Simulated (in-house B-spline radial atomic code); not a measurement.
# Np⁸⁺: ionisation energy by several methods

An exercise on one series of results from a longer session: the logs are not shown, and one member is left open.

Program: in-house B-spline radial atomic code version 1. Level of theory: scalar-relativistic (X2C), several functionals, spin-polarised; spherical all-electron atom at the radial basis limit. These are calculated values, not measurements, unless marked.

## The atom as given

```
element       : neptunium (Z = 93)
charge        : +8
electrons     : 85
configuration : [Xe] 4f14 5d10 5f1 6s2 6p4
nucleus       : Fermi, rms radius 5.744 fm
```

Outer shells as boxes (Hund's rule):

[Xe] 4f14 5d10 5f1 6s2 6p4
```
[Xe] core
4f [↑↓][↑↓][↑↓][↑↓][↑↓][↑↓][↑↓]
5d [↑↓][↑↓][↑↓][↑↓][↑↓]
5f [↑ ][  ][  ][  ][  ][  ][  ]
6s [↑↓]
6p [↑↓][↑ ][↑ ]
```

Where spins are not typed, each open shell is filled with up spins first.

The first run:

Settings, as recorded:

```ini
Z = 93
electrons = 85.0
configuration = [Xe] 4f14 5d10 5f1 6s2 6p4
hamiltonian = x2c
method = lda,
spin_polarised = True
nucleus = fermi
rms_radius = 5.743554869145866
mass_number = 237
atomic_mass = 237.04817164
speed_of_light = 137.035999084
```

Steps of the session up to this table: exchange-only LDA; LDA (VWN5); SCAN; revTPSS; PBE; OLYP.

One table of the session follows, with a row left open; its other results are not shown here.

```
           method  ΔSCF (eV)
exchange-only LDA     119.75
       LDA (VWN5)     121.97
              PBE     121.24
             OLYP     120.93
             SCAN     120.99
          revTPSS          ?
```

Q: Estimate the row for revTPSS from the others.

The run gave: ΔSCF (eV): 120.85. In the column «ΔSCF (eV)» it lies between exchange-only LDA (119.75) and OLYP (120.93).

Limits of these values: Meta-GGA runs start from a PBE run whose iterations are not counted.

Cost: 6 timed runs behind this took 0.38 to 0.69 s of wall time each (median 0.48 s), on one thread (processor not recorded).
